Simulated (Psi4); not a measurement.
# GaF (SMILES [F][Ga]): r2SCAN/def2-TZVP (sweep point 3)

Aim: the vertical ionisation energy of GaF at r2SCAN/def2-TZVP (sweep point 3), from 2 runs. 

Program for the calculation: Psi4 1.11.

### 1 The system as given

GaF has 2 atoms, charge 0, and is taken as a singlet. As SMILES, `[F][Ga]`. Geometry: a GFN2-xTB relaxation, a rough one for these elements and not checked as a minimum.

Bond lengths: F1–Ga2 1.799 Å.

### 2 A single-point energy at r2SCAN/def2-TZVP (sweep point 3)

Input file run.py:

```python
import psi4

psi4.set_memory(1600000000)
psi4.set_num_threads(1)
psi4.set_output_file('run.log', False)

m = psi4.geometry("""
0 1
F      0.000000     0.000000     0.000000
Ga     0.000000     0.000000     1.799150
symmetry c1
""")

psi4.set_options({
    'puream': True,
    'scf_type': 'pk',
    'dft_radial_points': 99,
    'dft_spherical_points': 590,
})

e_tot = psi4.energy("r2scan/def2-TZVP", molecule=m)
print(f'total energy {e_tot:.8f} hartree = {e_tot * 27.211386:.5f} eV')
```

Started as:

```console
python run.py
```

run.log:

```text
[...]
  Running in c1 symmetry.
[...]
  Nuclear repulsion =   82.061218784942895
[...]
  Multiplicity = 1
[...]
  Nalpha       = 20
  Nbeta        = 20
[...]
    Number of basis functions: 79
[...]
   @RKS iter   1: -2022.94036109325157   -1.69725e+00   4.08384e-02 ADIIS/DIIS
[...]
   @RKS iter  10: -2024.74174100440200   -3.78714e-09   2.14670e-07 DIIS
[...]
    Orbital Energies [Eh]
    ---------------------
    Doubly Occupied:
       1A   -371.991036     2A    -45.737291     3A    -40.460164
       4A    -40.460164     5A    -40.457392     6A    -24.422437
       7A     -5.443406     8A     -3.710106     9A     -3.710106
      10A     -3.701884    11A     -1.067281    12A     -0.756070
      13A     -0.756070    14A     -0.750388    15A     -0.750388
      16A     -0.746354    17A     -0.400220    18A     -0.329205
      19A     -0.329205    20A     -0.258637
[...]
  @RKS Final Energy: -2024.74174100440200
   => Energetics <=
    Nuclear Repulsion Energy =             82.0612187849428949
    One-Electron Energy =               -2987.9949250317959013
    Two-Electron Energy =                 966.6806710503300337
    DFT Exchange-Correlation Energy =     -85.4887058078791711
    Empirical Dispersion Energy =           0.0000000000000000
    VV10 Nonlocal Energy =                  0.0000000000000000
    Total Energy =                      -2024.7417410044020016
[...]
 Multipole Moments:
 ------------------------------------------------------------------------------------
     Multipole            Electronic (a.u.)      Nuclear  (a.u.)        Total (a.u.)
 ------------------------------------------------------------------------------------
 L = 1.  Multiply by 2.5417464519 to convert [e a0] to [Debye]
 Dipole X            :          0.0000000            0.0000000            0.0000000
 Dipole Y            :          0.0000000            0.0000000            0.0000000
 Dipole Z            :          2.0609734           -1.2134090            0.8475644
 Magnitude           :                                                    0.8475644
[...]
```

On the terminal:

```text
total energy -2024.74174100 hartree = -55096.02906 eV
```

Run time: 7.8 s. Hardware: 1 thread of Intel Xeon Platinum 8375C at 2.90GHz (Ice Lake), shared host; peak memory 0.86 GiB.

### 3 The doublet cation at the same level

Input file calc.py:

```python
import psi4

psi4.set_memory(1600000000)
psi4.set_num_threads(1)
psi4.core.set_output_file('output.dat', False)

molecule = psi4.geometry("""
1 2
F      0.000000     0.000000     0.000000
Ga     0.000000     0.000000     1.799150
symmetry c1
""")

options = {'basis': 'def2-TZVP', 'reference': 'uks', 'puream': True, 'scf_type': 'pk', 'dft_radial_points': 99, 'dft_spherical_points': 590, 'maxiter': 150}
psi4.set_options(options)

result, w = psi4.energy("r2scan", return_wfn=True)
print(f'r2scan energy: {result:.10f} Eh')
```

Started as:

```console
python calc.py
```

output.dat:

```text
[...]
  Running in c1 symmetry.
[...]
  Nuclear repulsion =   82.061218784942895
[...]
  Multiplicity = 2
[...]
  Nalpha       = 20
  Nbeta        = 19
[...]
    Number of basis functions: 79
[...]
   @UKS iter   1: -2022.37078556459846   -1.12768e+00   4.13267e-02 DIIS/ADIIS
[...]
   @UKS iter  10: -2024.35881914318679   -3.70421e-08   7.21663e-07 DIIS
[...]
   @S^2 Observed:                7.555172946E-01
[...]
    Orbital Energies [Eh]
    ---------------------
    Alpha Occupied:
       1A   -372.347672     2A    -46.088700     3A    -40.812066
       4A    -40.812066     5A    -40.809638     6A    -24.738781
       7A     -5.797268     8A     -4.064161     9A     -4.064161
      10A     -4.055772    11A     -1.371221    12A     -1.109184
      13A     -1.109184    14A     -1.103658    15A     -1.103658
      16A     -1.098979    17A     -0.712743    18A     -0.614719
      19A     -0.614718    20A     -0.587202
    Alpha Virtual:
      21A     -0.348712    22A     -0.348711    23A     -0.238326
      24A     -0.026884    25A     -0.014400    26A     -0.014399
[...]
  @UKS Final Energy: -2024.35881914318679
   => Energetics <=
    Nuclear Repulsion Energy =             82.0612187849428949
    One-Electron Energy =               -2974.5627442066925141
    Two-Electron Energy =                 953.3524946529370254
    DFT Exchange-Correlation Energy =     -85.2097883743740567
    Empirical Dispersion Energy =           0.0000000000000000
    VV10 Nonlocal Energy =                  0.0000000000000000
    Total Energy =                      -2024.3588191431867926
[...]
 Multipole Moments:
 ------------------------------------------------------------------------------------
     Multipole            Electronic (a.u.)      Nuclear  (a.u.)        Total (a.u.)
 ------------------------------------------------------------------------------------
 L = 1.  Multiply by 2.5417464519 to convert [e a0] to [Debye]
 Dipole X            :          0.0000000            0.0000000            0.0000000
 Dipole Y            :          0.0000000            0.0000000            0.0000000
 Dipole Z            :          2.6948842           -1.2134090            1.4814752
 Magnitude           :                                                    1.4814752
[...]
```

Standard output:

```text
r2scan energy: -2024.3588191432 Eh
```

Wall time 11 s (1 thread of Intel Xeon Platinum 8375C at 2.90GHz (Ice Lake), shared host); peak memory 0.85 GiB.

### 4 What came out

At r2SCAN/def2-TZVP (sweep point 3):

| quantity | value |
| --- | --- |
| singlet GaF: total energy | -2024.74174 Eh |
| singlet GaF: dipole moment | 2.15 D |
| singlet GaF: HOMO energy | -7.04 eV |
| singlet GaF: LUMO energy | -1.95 eV |
| singlet GaF: HOMO–LUMO gap | 5.08 eV |
| doublet cation: total energy | -2024.35882 Eh |
| doublet cation: HOMO energy (highest over α and β) | -15.98 eV |
| doublet cation: LUMO energy (lowest over α and β) | -13.69 eV |
| doublet cation: ⟨S²⟩ | 0.756 |
| vertical ionisation energy (to the doublet cation) | 10.420 eV |

**Reading.** The vertical ionisation energy comes to 10.42 eV (240 kcal/mol). −ε(HOMO) before ionisation, 7.04 eV, is 3.38 eV below this ionisation energy.
